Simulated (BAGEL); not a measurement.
# CH3BFN (SMILES [H]/N=C(\B)F): HF/def2-SVPD (density fitting with qzvpp-jkfit)

Aim: the vertical singlet–triplet gap of CH3BFN at HF/def2-SVPD (density fitting with qzvpp-jkfit), from 2 runs. 

The calculation is run with BAGEL 1.2.2.

## Step 1: The system as given

CH3BFN has 7 atoms, charge 0, and is taken as a singlet. As SMILES, `[H]/N=C(\B)F`. The coordinates come from a PBE0-D4/def2-TZVP relaxation.

Bond lengths: B1–C2 1.561 Å, C2–N3 1.256 Å, C2–F4 1.341 Å, B1–H5 1.191 Å, B1–H6 1.192 Å, N3–H7 1.018 Å. Angles: B1–C2–N3 126.3°, B1–C2–F4 116.4°, N3–C2–F4 117.0°, C2–B1–H5 119.8°, C2–B1–H6 118.6°, C2–N3–H7 110.2°, H5–B1–H6 121.5°.

## Step 2: A single-point energy at HF/def2-SVPD (density fitting with qzvpp-jkfit)

input.json

```json
{ "bagel" : [

{
  "title" : "molecule",
  "basis" : "def2-svpd.json",
  "df_basis" : "qzvpp-jkfit",
  "angstrom" : true,
  "geometry" : [
    { "atom" : "B", "xyz" : [   -0.350500,    0.865300,   -0.251700 ] },
    { "atom" : "C", "xyz" : [    0.571400,   -0.355700,    0.056300 ] },
    { "atom" : "N", "xyz" : [    0.197700,   -1.487600,    0.452000 ] },
    { "atom" : "F", "xyz" : [    1.864300,   -0.223700,   -0.274300 ] },
    { "atom" : "H", "xyz" : [   -0.170600,    1.508700,   -1.237600 ] },
    { "atom" : "H", "xyz" : [   -1.272000,    1.080800,    0.473100 ] },
    { "atom" : "H", "xyz" : [   -0.779100,   -1.455800,    0.736500 ] }
  ]
},
{
  "title" : "hf"
},
{
  "title" : "print",
  "file" : "orbitals.molden",
  "orbitals" : true
}

]}
```

The basis set def2-SVPD is read from a file made from the Basis Set Exchange's data (not shown).

Launch:

```console
$ BAGEL_NUM_THREADS=1 BAGEL input.json > input.out
```

What it wrote:

```text
* using 1 threads per process

  ===============================================================
  ===============================================================

  *** Geometry ***

  { "atom" : "B", "xyz" : [     -0.662349,      1.635180,     -0.475644 ] },
  { "atom" : "C", "xyz" : [      1.079790,     -0.672176,      0.106392 ] },
  { "atom" : "N", "xyz" : [      0.373599,     -2.811157,      0.854156 ] },
  { "atom" : "F", "xyz" : [      3.523016,     -0.422732,     -0.518352 ] },
  { "atom" : "H", "xyz" : [     -0.322387,      2.851030,     -2.338725 ] },
  { "atom" : "H", "xyz" : [     -2.403732,      2.042416,      0.894029 ] },
  { "atom" : "H", "xyz" : [     -1.472286,     -2.751063,      1.391783 ] },

  Number of auxiliary basis functions:      358

  Since a DF basis is specified, we compute 2- and 3-index integrals:
    o Being stored without compression. Storage requirement is 0.033 GB

  Number of basis functions:      107
  Number of electrons      :       30

    * METHOD: MOLECULE                             0.15

  *** RHF ***

  === Nuclear Repulsion ===
   102.2383708362

      * DIIS with orbital gradients will be used.

  === RHF iteration (def2-svpd.json) ===
      0       -217.75802977          0.01814117           0.04
      1       -217.90638084          0.01271999           0.04
      2       -217.98276251          0.00173846           0.04
      3       -217.98548262          0.00051667           0.04
      4       -217.98570061          0.00019843           0.04
      5       -217.98576664          0.00008034           0.04
      6       -217.98577789          0.00002496           0.04
      7       -217.98577873          0.00001338           0.04
      8       -217.98577890          0.00000400           0.04
      9       -217.98577892          0.00000152           0.04
     10       -217.98577892          0.00000077           0.04
     11       -217.98577893          0.00000034           0.04
     12       -217.98577893          0.00000014           0.04
     13       -217.98577893          0.00000006           0.04
     14       -217.98577893          0.00000003           0.04
     15       -217.98577893          0.00000001           0.04
     16       -217.98577893          0.00000001           0.04
    * SCF iteration converged.

    * Permanent dipole moment:
           (    0.980502,    -0.714260,    -0.063355) a.u.

    * METHOD: HF                                   0.86

    * METHOD: PRINT                                0.03

  ===============================================================
```

Wall time 1.2 s (1 thread of Arm Neoverse V1, shared host); peak memory 0.11 GiB.

## Step 3: The triplet at the same level

input.json: that of step 2 with these lines changed.

```diff
@@ -18,3 +18,4 @@
 {
-  "title" : "hf"
+  "title" : "uhf",
+  "nopen" : 2
 },
```

The basis set def2-SVPD is read from a file made from the Basis Set Exchange's data (not shown).

Launch:

```console
$ BAGEL_NUM_THREADS=1 BAGEL input.json > input.out
```

What it wrote:

```text
* using 1 threads per process

  ===============================================================
  ===============================================================

  *** Geometry ***

  { "atom" : "B", "xyz" : [     -0.662349,      1.635180,     -0.475644 ] },
  { "atom" : "C", "xyz" : [      1.079790,     -0.672176,      0.106392 ] },
  { "atom" : "N", "xyz" : [      0.373599,     -2.811157,      0.854156 ] },
  { "atom" : "F", "xyz" : [      3.523016,     -0.422732,     -0.518352 ] },
  { "atom" : "H", "xyz" : [     -0.322387,      2.851030,     -2.338725 ] },
  { "atom" : "H", "xyz" : [     -2.403732,      2.042416,      0.894029 ] },
  { "atom" : "H", "xyz" : [     -1.472286,     -2.751063,      1.391783 ] },

  Number of auxiliary basis functions:      358

  Since a DF basis is specified, we compute 2- and 3-index integrals:
    o Being stored without compression. Storage requirement is 0.033 GB

  Number of basis functions:      107
  Number of electrons      :       30

    * METHOD: MOLECULE                             0.15

  *** Open-shell HF ***

  === Nuclear Repulsion ===
   102.2383708362

      * DIIS with orbital gradients will be used.

  === UHF iteration (def2-svpd.json) ===
      0       -217.60701590          0.03240337           0.08
      1       -217.75667893          0.02440285           0.09
      2       -217.81248679          0.01434139           0.09
      3       -217.84763005          0.00310778           0.09
      4       -217.85548364          0.00188196           0.09
      5       -217.85987336          0.00122342           0.09
      6       -217.86167672          0.00065394           0.11
      7       -217.86234536          0.00045529           0.10
      8       -217.86277628          0.00038643           0.10
      9       -217.86293881          0.00032056           0.09
     10       -217.86322598          0.00027943           0.10
     11       -217.86351501          0.00024157           0.09
     12       -217.86368817          0.00022128           0.09
     13       -217.86387025          0.00020097           0.10
     14       -217.86425505          0.00017787           0.10
     15       -217.86434130          0.00013713           0.09
     16       -217.86453977          0.00011798           0.09
     17       -217.86455442          0.00008862           0.08
     18       -217.86461467          0.00008024           0.09
     19       -217.86463958          0.00005886           0.09
     20       -217.86466036          0.00004497           0.09
     21       -217.86467436          0.00003414           0.08
     22       -217.86468400          0.00002242           0.09
     23       -217.86468828          0.00001502           0.09
     24       -217.86468931          0.00001207           0.09
     25       -217.86469045          0.00000936           0.09
     26       -217.86469091          0.00000657           0.09
     27       -217.86469117          0.00000512           0.09
     28       -217.86469147          0.00000295           0.09
     29       -217.86469158          0.00000196           0.09
     30       -217.86469160          0.00000163           0.09
     31       -217.86469161          0.00000140           0.08
     32       -217.86469163          0.00000096           0.08
     33       -217.86469165          0.00000050           0.08
     34       -217.86469165          0.00000031           0.08
     35       -217.86469165          0.00000022           0.08
     36       -217.86469165          0.00000014           0.08
     37       -217.86469165          0.00000012           0.08
     38       -217.86469165          0.00000010           0.09
     39       -217.86469165          0.00000008           0.09
     40       -217.86469165          0.00000006           0.09
     41       -217.86469165          0.00000005           0.09
     42       -217.86469165          0.00000004           0.09
     43       -217.86469165          0.00000003           0.09
     44       -217.86469165          0.00000003           0.08
     45       -217.86469165          0.00000002           0.09
     46       -217.86469165          0.00000001           0.09
     47       -217.86469165          0.00000001           0.09
    * SCF iteration converged.

    * S^2 (UHF) is 2.0216

    * Permanent dipole moment:
           (    0.505534,     0.804809,    -0.573604) a.u.

    * METHOD: UHF                                  4.40

    * METHOD: PRINT                                0.03

  ===============================================================
```

It took 4.8 s on 1 thread of Arm Neoverse V1, shared host; peak memory 0.11 GiB.

## Step 4: What came out

Level: HF/def2-SVPD (density fitting with qzvpp-jkfit).

| quantity | value |
| --- | --- |
| singlet: total energy | -217.98578 Eh |
| singlet: dipole moment | 3.09 D |
| singlet: HOMO energy | -12.41 eV |
| singlet: LUMO energy | 0.79 eV |
| singlet: HOMO–LUMO gap | 13.19 eV |
| triplet: total energy | -217.86469 Eh |
| triplet: dipole moment | 2.82 D |
| triplet: ⟨S²⟩ | 2.022 |
| vertical energy of the triplet above the singlet | 3.295 eV |

At this shape the triplet lies 3.29 eV (76 kcal/mol) above the singlet.
